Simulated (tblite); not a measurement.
# GFN2-xTB run of CH3AlCl2 (SMILES [CH3][Al]([Cl])[Cl])

Aim: the electronic atomisation energy of CH3AlCl2 at GFN2-xTB, from 5 runs. 

The calculation is run with tblite 0.8.0.

13 further runs of the same task are left out: 13 set aside as unsound or not needed.

## (1) The molecule

CH3AlCl2: 7 atoms, total charge 0, spin state singlet. As SMILES, `[CH3][Al]([Cl])[Cl]`. Geometry: optimised at GFN2-xTB.

Bond lengths: C1–Al2 1.988 Å, Al2–Cl3 2.036 Å, Al2–Cl4 2.036 Å, C1–H5 1.091 Å, C1–H6 1.092 Å, C1–H7 1.092 Å. Angles: C1–Al2–Cl3 120.8°, C1–Al2–Cl4 121.5°, Cl3–Al2–Cl4 117.7°, Al2–C1–H5 112.1°, Al2–C1–H6 111.5°, Al2–C1–H7 111.5°, H5–C1–H6 107.7°, H5–C1–H7 107.7°, H6–C1–H7 106.0°.

## (2) Vibrational wavenumbers at GFN2-xTB

File input.xyz:

```xyz
7

C     -0.181933     0.949788    -0.159243
Al     0.176733    -0.980392     0.156606
Cl     1.752891    -1.572836     1.300974
Cl    -1.008454    -2.428269    -0.645168
H     -1.060694     1.105929    -0.786462
H     -0.343227     1.485956     0.778703
H      0.664684     1.439814    -0.645411
```

File run.py:

```python
"""GFN2-xTB harmonic vibrations"""
import json
import numpy as np
from tblite.interface import Calculator
from tblite.interface import symbols_to_numbers
from ase.data import atomic_masses

symbols = list(map(str, np.loadtxt("input.xyz", skiprows=2, usecols=0, dtype=str, ndmin=1)))
numbers = np.array(symbols_to_numbers(symbols))
positions = np.loadtxt("input.xyz", skiprows=2, usecols=(1, 2, 3), ndmin=2) / 0.529177210903

tb = Calculator("GFN2-xTB", numbers, positions, charge=0, uhf=0)
tb.set("verbosity", 0)
tb.set("accuracy", 0.01)
result = tb.singlepoint()
h = 0.005  # bohr
n = positions.size
H, D = np.zeros((n, n)), np.zeros((n, 3))
for a in range(n):
    g, d = [], []
    for sign in (1, -1):
        x = positions.ravel().copy()
        x[a] += sign * h
        tb.update(x.reshape(-1, 3))
        y = tb.singlepoint()
        g.append(y.get('gradient').ravel())
        d.append(y.get('dipole'))
    H[a], D[a] = (g[0] - g[1]) / (2 * h), (d[0] - d[1]) / (2 * h)
mass = np.repeat(atomic_masses[numbers], 3)
H = (H + H.T) / 2 / np.sqrt(np.outer(mass, mass))
# project out translations and rotations
com = positions - atomic_masses[numbers] @ positions / atomic_masses[numbers].sum()
T = [np.tile(v, len(numbers)) for v in np.eye(3)] + [np.cross(com, v).ravel() for v in np.eye(3)]
U, sv, _ = np.linalg.svd((np.array(T) * np.sqrt(mass)).T)
Q = U[:, (sv > 1e-3 * sv.max()).sum():]
w, V = np.linalg.eigh(Q.T @ H @ Q)
freq = np.sign(w) * np.sqrt(np.abs(w)) * 5140.487
inten = (((Q @ V).T / np.sqrt(mass)) @ D) ** 2
inten = inten.sum(axis=1) * 974.88
print(f"E = {result.get('energy'):.8f} Eh, max gradient {np.abs(result.get('gradient')).max():.2e} Eh/bohr")
print("mode   frequency/cm^-1   IR/(km/mol)")
for i, (v, s) in enumerate(zip(freq, inten), 1):
    print(f"{i:4d} {v:14.2f} {s:14.3f}")
zpe = freq[freq > 0].sum() / 2 / 219474.63
print(f"imaginary modes: {(freq < -10).sum()}, zero-point energy {zpe:.6f} Eh = {zpe * 627.5095:.4f} kcal/mol")
out = {k: np.asarray(result.get(k)).tolist() for k in ("energy", "gradient", "charges", "dipole", "orbital-energies", "orbital-occupations")}
out.update(symbols=symbols, positions=(positions * 0.529177210903).tolist(), frequencies=freq.tolist(), intensities=inten.tolist(), zpe=zpe)
json.dump(out, open("results.json", "w"))
```

Launch:

```console
$ python run.py
```

Standard output:

```text
E = -13.96902642 Eh, max gradient 2.63e-05 Eh/bohr
mode   frequency/cm^-1   IR/(km/mol)
   1         -14.04          0.007
   2         114.17          4.644
   3         126.55          9.249
   4         195.07          1.824
   5         420.79          6.538
   6         568.96          2.770
   7         591.49         33.616
   8         652.27        262.666
   9         660.81        101.765
  10        1287.02          4.284
  11        1436.17          3.917
  12        1447.46          0.896
  13        2954.46          4.256
  14        2967.37         12.299
  15        2977.97         16.824
imaginary modes: 1, zero-point energy 0.037363 Eh = 23.4458 kcal/mol
```

It took 0.65 s on 1 thread of Intel Xeon at 2.70GHz, shared host.

## (3) The Al atom: the energy at GFN2-xTB

File script.py:

```python
import json
import numpy as np
from ase import Atoms
from ase.units import Bohr
from tblite.ase import TBLite
from ase.units import kcal, mol as mol_
from ase.units import Debye

mol = Atoms(["Al"], positions=Bohr * np.array([
    [0.000000, 0.000000, 0.000000],
]))
start = mol.get_positions()

mol.calc = TBLite(
    method="GFN2-xTB",
    multiplicity=2,
    accuracy=0.1,
    spin_polarization=1.0,
)
print(f"E: {mol.get_potential_energy() / (kcal / mol_):.6f} kcal/mol")
print(f"Dipole: {np.linalg.norm(mol.get_dipole_moment()) / Debye:.4f} D")
for a, q in zip(mol, mol.get_charges()):
    print(f"{a.symbol}{a.index + 1} {q:+.4f}")
json.dump(dict(energy=mol.get_potential_energy(), forces=mol.get_forces().tolist(), dipole=mol.get_dipole_moment().tolist(), charges=mol.get_charges().tolist(),
               symbols=mol.get_chemical_symbols(), start=start.tolist(), final=mol.positions.tolist()), open("results.json", "w"))
```

Run the same way, it converges to -0.91232 Eh (log not shown).

## (4) The C atom: the energy at GFN2-xTB

File job.py:

```python
import json
import numpy as np
from ase import Atom, Atoms
from tblite.ase import TBLite
from ase.units import Hartree
from ase.units import Debye

system = Atoms([
    Atom("C", (0.000000, 0.000000, 0.000000)),
])
start = system.get_positions()

system.calc = TBLite(
    method="GFN2-xTB",
    multiplicity=3,
    accuracy=0.1,
    spin_polarization=1.0,
)
print(f"E: {system.get_potential_energy() / Hartree:.6f} Eh")
print(f"Dipole: {np.linalg.norm(system.get_dipole_moment()) / Debye:.4f} D")
for a, q in zip(system, system.get_charges()):
    print(f"{a.symbol}{a.index + 1} {q:+.4f}")
json.dump(dict(energy=system.get_potential_energy(), forces=system.get_forces().tolist(), dipole=system.get_dipole_moment().tolist(), charges=system.get_charges().tolist(),
               symbols=system.get_chemical_symbols(), start=start.tolist(), final=system.positions.tolist()), open("results.json", "w"))
```

Run the same way, it converges to -1.83865 Eh (log not shown).

## (5) The Cl atom: a single-point energy at GFN2-xTB

File script.py:

```python
"""GFN2-xTB single point"""
import json
import numpy as np
from tblite.interface import Calculator

symbols = ["Cl"]
numbers = np.array([17])
positions = np.array([  # bohr
    [0.000000, 0.000000, 0.000000],
])

xtb = Calculator("GFN2-xTB", numbers, positions, charge=0, uhf=1)
xtb.set("accuracy", 0.1)
xtb.add("spin-polarization", 1.0)
wfn = xtb.singlepoint()

print(f"Total energy: {wfn.get('energy'):.8f} Eh")
eps = np.atleast_2d(wfn.get("orbital-energies")) * 27.211386
occ = np.atleast_2d(wfn.get("orbital-occupations"))
filled = occ.sum(axis=0) if eps.shape[0] == 1 else occ[0]
homo = np.nonzero(filled > 0.5)[0].max()
print("  MO   occupation   energy/eV")
for i in range(max(0, homo - 4), min(eps.shape[1], homo + 5)):
    print(f"{i + 1:4d} {filled[i]:10.4f} {eps[0, i]:12.4f}")
mu = wfn.get("dipole") * 2.541746
print(f"Dipole moment: {np.linalg.norm(mu):.4f} D, components " + " ".join(f"{c:.4f}" for c in mu))
q = wfn.get("charges")
print("Charges:", " ".join(f"{s}{i + 1}={c:+.4f}" for i, (s, c) in enumerate(zip(symbols, q))))
out = {k: np.asarray(wfn.get(k)).tolist() for k in ("energy", "gradient", "charges", "dipole", "orbital-energies", "orbital-occupations")}
out.update(symbols=symbols, positions=(positions * 0.529177210903).tolist())
json.dump(out, open("results.json", "w"))
```

Run the same way, it converges to -4.49055 Eh (log not shown).

## (6) The H atom: a single-point energy at GFN2-xTB

File job.py:

```python
import json
import numpy as np
from tblite.interface import Calculator
from tblite.interface import symbols_to_numbers

geometry = """
H      0.000000     0.000000     0.000000
"""
lines = [l.split() for l in geometry.strip().splitlines()]
symbols = [l[0] for l in lines]
numbers = np.array(symbols_to_numbers(symbols))
positions = np.array([l[1:4] for l in lines], float) / 0.5291772

calc = Calculator("GFN2-xTB", numbers, positions, charge=0, uhf=1)
calc.set("verbosity", 0)
calc.set("accuracy", 0.1)
calc.add("spin-polarization", 1.0)
wfn = calc.singlepoint()

print(f"total energy: {wfn.get('energy') * 2625.4996:.8f} kJ/mol")
eps = np.atleast_2d(wfn.get("orbital-energies")) * 27.211386
occ = np.atleast_2d(wfn.get("orbital-occupations"))
filled = occ.sum(axis=0) if eps.shape[0] == 1 else occ[0]
homo = np.nonzero(filled > 0.5)[0].max()
print(f"HOMO {eps[0, homo]:.4f} eV")
if homo + 1 < eps.shape[1]:
    print(f"LUMO {eps[0, homo + 1]:.4f} eV, gap {eps[0, homo + 1] - eps[0, homo]:.4f} eV")
mu = wfn.get("dipole") * 2.541746
print(f"Dipole moment: {np.linalg.norm(mu):.4f} D, components " + " ".join(f"{c:.4f}" for c in mu))
q = wfn.get("charges")
print("Charges:", " ".join(f"{s}{i + 1}={c:+.4f}" for i, (s, c) in enumerate(zip(symbols, q))))
out = {k: np.asarray(wfn.get(k)).tolist() for k in ("energy", "gradient", "charges", "dipole", "orbital-energies", "orbital-occupations")}
out.update(symbols=symbols, positions=(positions * 0.529177210903).tolist())
json.dump(out, open("results.json", "w"))
```

Run the same way, it converges to -0.42930 Eh (log not shown).

## (7) Summary of results

At GFN2-xTB:

| quantity | value |
| --- | --- |
| molecule: total energy | -13.96903 Eh |
| molecule: dipole moment | 1.91 D |
| molecule: HOMO energy | -11.10 eV |
| molecule: LUMO energy | -6.64 eV |
| molecule: HOMO–LUMO gap | 4.46 eV |
| molecule: largest force on an atom | 0.002 eV/Å |
| molecule: lowest harmonic wavenumber | 14i cm⁻¹ (imaginary) |
| molecule: highest harmonic wavenumber | 2978 cm⁻¹ |
| Al atom: total energy | -0.91232 Eh |
| Al atom: dipole moment | 0.00 D |
| Al atom: largest force on an atom | 0.000 eV/Å |
| C atom: total energy | -1.83865 Eh |
| C atom: dipole moment | 0.00 D |
| C atom: largest force on an atom | 0.000 eV/Å |
| Cl atom: total energy | -4.49055 Eh |
| Cl atom: dipole moment | 0.00 D |
| Cl atom: HOMO energy (as the program lists it) | -13.11 eV |
| Cl atom: LUMO energy (as the program lists it) | -0.58 eV |
| Cl atom: largest force on an atom | 0.000 eV/Å |
| H atom: total energy | -0.42930 Eh |
| H atom: dipole moment | 0.00 D |
| H atom: HOMO energy (as the program lists it) | -12.66 eV |
| H atom: largest force on an atom | 0.000 eV/Å |
| electronic atomisation energy | 25.826 eV |

In words: Taking the molecule apart into free atoms costs 25.83 eV (2492 kJ/mol), before zero-point energy and without spin-orbit coupling. Tight-binding and semi-empirical models aren't fitted to free atoms, so this value can be far from the true one. 1 mode is imaginary (lowest 14i cm⁻¹); so small a value may be numerical noise or a very soft motion.
